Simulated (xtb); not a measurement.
**GFN2-xTB run of C3H6Zn**

What is the vertical electron affinity of C3H6Zn at GFN2-xTB? 

The calculation is run with xtb 6.7.1.

4 further runs of the same task are left out: 1 that didn't finish, 3 set aside as unsound or not needed.

### Step 1. The system as given

The species is C3H6Zn (10 atoms), meant as a singlet with charge 0. The shape was relaxed beforehand at GFN2-xTB.

Bond lengths: C1–C2 1.503 Å, C2–C3 1.339 Å, C1–H5 1.090 Å, C1–H6 1.093 Å, C1–H7 1.089 Å, C2–H8 1.085 Å, C3–H9 1.077 Å, C3–H10 1.078 Å. Some angles: C1–C2–C3 122.2°, C1–C2–H8 115.3°, C3–C2–H8 119.0°, C2–C1–H5 112.1°, C2–C1–H6 109.1°, C2–C1–H7 111.1°, C2–C3–H9 121.9°, C2–C3–H10 121.4°, H5–C1–H6 107.6°, H5–C1–H7 109.0°.

### Step 2. Energy and forces at GFN2-xTB

.CHRG reads:

```
0
```

.UHF reads:

```
0
```

input.xyz reads:

```xyz
10
start
C     -0.86931     0.64263    -0.39396
C     -0.02692    -0.45446     0.19387
C      1.02182    -0.20262     0.98752
Zn     0.77376    -1.19218    -2.03486
H     -1.36609     0.32992    -1.31286
H     -1.64520     0.92246     0.32360
H     -0.27132     1.52917    -0.59788
H     -0.50285    -1.42802     0.24371
H      1.52400    -0.98354     1.53236
H      1.44510     0.78552     1.06151
```

Launch:

```console
$ xtb input.xyz --json --gfn2 --grad --parallel 1 | tee out.txt
```

Log:

```text
* xtb version 6.7.1
[...]
          :  # basis functions                  22          :
[...]
          :  # electrons                        20          :
[...]
          :  Hamiltonian                  GFN2-xTB          :
[...]
          :  net charge                          0          :
          :  unpaired electrons                  0          :
[...]
   *** convergence criteria satisfied after 12 iterations ***
[...]
         ::                     SUMMARY                     ::
         :::::::::::::::::::::::::::::::::::::::::::::::::::::
         :: total energy              -9.977702602144 Eh    ::
         :: gradient norm              0.000494690569 Eh/a0 ::
         :: HOMO-LUMO gap              2.242982281319 eV    ::
         ::.................................................::
         :: SCC energy               -10.145412293958 Eh    ::
         :: -> isotropic ES            0.003957694817 Eh    ::
         :: -> anisotropic ES          0.002476655374 Eh    ::
         :: -> anisotropic XC          0.007618389831 Eh    ::
         :: -> dispersion             -0.006219698055 Eh    ::
         :: repulsion energy           0.167709691814 Eh    ::
         :: add. restraining           0.000000000000 Eh    ::
         :: total charge              -0.000000000000 e     ::
         :::::::::::::::::::::::::::::::::::::::::::::::::::::
[...]
        10        2.0000           -0.2824465              -7.6858 (HOMO)
        11                         -0.2000184              -5.4428 (LUMO)
[...]
     #   Z          covCN         q      C6AA      α(0)
     1   6 C        3.767    -0.095    22.359     6.739
     2   6 C        3.270    -0.033    27.474     8.453
     3   6 C        2.838    -0.111    30.804     9.095
     4  30 Zn       0.400     0.059   344.335    44.730
     5   1 H        0.924     0.034     2.528     2.487
     6   1 H        0.924     0.039     2.466     2.456
     7   1 H        0.925     0.039     2.468     2.457
     8   1 H        0.925     0.026     2.637     2.539
     9   1 H        0.926     0.020     2.737     2.587
    10   1 H        0.926     0.023     2.692     2.566
[...]
     #   Z sym  total        # sym  WBO       # sym  WBO       # sym  WBO
 ---------------------------------------------------------------------------
     1   6 C    3.998 --     2 C    1.025     7 H    0.984     5 H    0.970
                             6 H    0.966
     2   6 C    3.990 --     3 C    1.811     1 C    1.025     8 H    0.954
                             4 Zn   0.197
     3   6 C    3.984 --     2 C    1.811     9 H    0.978    10 H    0.977
                             4 Zn   0.170
     4  30 Zn   0.434 --     2 C    0.197     3 C    0.170
     5   1 H    0.999 --     1 C    0.970
     6   1 H    0.999 --     1 C    0.966
     7   1 H    0.999 --     1 C    0.984
     8   1 H    0.999 --     2 C    0.954
     9   1 H    1.000 --     3 C    0.978
    10   1 H    0.999 --     3 C    0.977
[...]
molecular dipole:
                 x           y           z       tot (Debye)
 q only:       -0.105      -0.052      -0.365
   full:       -0.279       0.175       0.118       0.890
molecular quadrupole (traceless):
[...]
          | TOTAL ENERGY               -9.977702602144 Eh   |
          | GRADIENT NORM               0.000494690569 Eh/α |
          | HOMO-LUMO GAP               2.242982281319 eV   |
           -------------------------------------------------
[...]
```

Standard error:

```text
normal termination of xtb
```

It took 0.03 s on 1 thread of Intel Xeon Platinum 8375C at 2.90GHz (Ice Lake), shared host.

### Step 3. The doublet anion at the same level

xtb.inp reads:

```
$chrg -1
$spin 1
$scc
   guess=gasteiger
$end
```

in.coord reads:

```
$coord angs
    -0.8693090     0.6426350    -0.3939580  C
    -0.0269150    -0.4544560     0.1938660  C
     1.0218220    -0.2026210     0.9875150  C
     0.7737590    -1.1921770    -2.0348650  Zn
    -1.3660920     0.3299250    -1.3128560  H
    -1.6452040     0.9224610     0.3235990  H
    -0.2713170     1.5291710    -0.5978780  H
    -0.5028520    -1.4280180     0.2437140  H
     1.5240040    -0.9835450     1.5323550  H
     1.4451040     0.7855240     1.0615100  H
$end
```

Launch:

```console
$ xtb in.coord --norestart --acc 0.001 --input xtb.inp --grad | tee out.txt
```

Log:

```text
* xtb version 6.7.1
[...]
          :  # basis functions                  22          :
[...]
          :  # electrons                        21          :
[...]
          :  Hamiltonian                  GFN2-xTB          :
[...]
          :  net charge                         -1          :
          :  unpaired electrons                  1          :
[...]
   *** convergence criteria satisfied after 14 iterations ***
[...]
         ::                     SUMMARY                     ::
         :::::::::::::::::::::::::::::::::::::::::::::::::::::
         :: total energy             -10.042754724516 Eh    ::
         :: gradient norm              0.164233190232 Eh/a0 ::
         :: HOMO-LUMO gap              2.606368518932 eV    ::
         ::.................................................::
         :: SCC energy               -10.210463708481 Eh    ::
         :: -> isotropic ES            0.131836668431 Eh    ::
         :: -> anisotropic ES          0.003661422454 Eh    ::
         :: -> anisotropic XC          0.003935586282 Eh    ::
         :: -> dispersion             -0.008177212944 Eh    ::
         :: repulsion energy           0.167708983964 Eh    ::
         :: add. restraining           0.000000000000 Eh    ::
         :: total charge              -1.000000000000 e     ::
         :::::::::::::::::::::::::::::::::::::::::::::::::::::
[...]
        11        1.0000            0.0715370               1.9466 (HOMO)
        12                          0.1673193               4.5530 (LUMO)
[...]
     #   Z          covCN         q      C6AA      α(0)
     1   6 C        3.767    -0.039    21.308     6.579
     2   6 C        3.270    -0.160    30.634     8.926
     3   6 C        2.838    -0.213    33.653     9.507
     4  30 Zn       0.400    -0.086   349.910    45.091
     5   1 H        0.924    -0.052     4.133     3.179
     6   1 H        0.924    -0.064     4.445     3.297
     7   1 H        0.925    -0.037     3.779     3.040
     8   1 H        0.925    -0.107     5.811     3.770
     9   1 H        0.926    -0.122     6.384     3.951
    10   1 H        0.926    -0.122     6.383     3.951
[...]
     #   Z sym  total        # sym  WBO       # sym  WBO       # sym  WBO
 ---------------------------------------------------------------------------
     1   6 C    3.968 --     2 C    1.008     7 H    0.988     5 H    0.977
                             6 H    0.963
     2   6 C    3.609 --     3 C    1.454     1 C    1.008     8 H    0.951
                             4 Zn   0.172
     3   6 C    3.489 --     2 C    1.454     9 H    0.968    10 H    0.967
     4  30 Zn   0.266 --     2 C    0.172
     5   1 H    0.997 --     1 C    0.977
     6   1 H    0.996 --     1 C    0.963
     7   1 H    0.999 --     1 C    0.988
     8   1 H    0.989 --     2 C    0.951
     9   1 H    0.985 --     3 C    0.968
    10   1 H    0.985 --     3 C    0.967
 ---------------------------------------------------------------------------
[...]
molecular dipole:
                 x           y           z       tot (Debye)
 q only:       -0.696       0.451      -0.609
   full:       -1.162       0.950       0.336       3.909
molecular quadrupole (traceless):
[...]
          | TOTAL ENERGY              -10.042754724516 Eh   |
          | GRADIENT NORM               0.164233190232 Eh/α |
          | HOMO-LUMO GAP               2.606368518932 eV   |
           -------------------------------------------------
[...]
```

Standard error:

```text
normal termination of xtb
```

Wall time 0.03 s (1 thread of Intel Xeon Platinum 8375C at 2.90GHz (Ice Lake), shared host).

### Step 4. Outcome

At GFN2-xTB:

| quantity | value |
| --- | --- |
| singlet C3H6Zn: total energy | -9.97770 Eh |
| singlet C3H6Zn: dipole moment | 0.89 D |
| singlet C3H6Zn: HOMO energy | -7.69 eV |
| singlet C3H6Zn: LUMO energy | -5.44 eV |
| singlet C3H6Zn: HOMO–LUMO gap | 2.24 eV |
| singlet C3H6Zn: dispersion energy | -16.33 kJ/mol |
| singlet C3H6Zn: largest force on an atom | 0.013 eV/Å |
| singlet C3H6Zn: mean polarisability (D4 model) | 84.1 bohr³ |
| doublet anion: total energy | -10.04275 Eh |
| doublet anion: HOMO energy (partly filled) | 1.95 eV |
| doublet anion: LUMO energy | 4.55 eV |
| doublet anion: dispersion energy | -21.47 kJ/mol |
| doublet anion: largest force on an atom | 6.062 eV/Å |
| doublet anion: mean polarisability (D4 model) | 91.3 bohr³ |
| vertical electron affinity (to the doublet anion) | 1.770 eV |

**Reading.** A minimal valence basis can't be trusted even for the sign of an electron affinity. No empirical shift is applied, and without it xTB methods put this difference several eV too high. Mulliken charges (doublet anion) run from -0.21 on C3 to -0.04 on H7. The HOMO (doublet anion) lies at positive energy, 1.95 eV: the electron is unbound at this level or held by a compact basis; values depend on the basis.
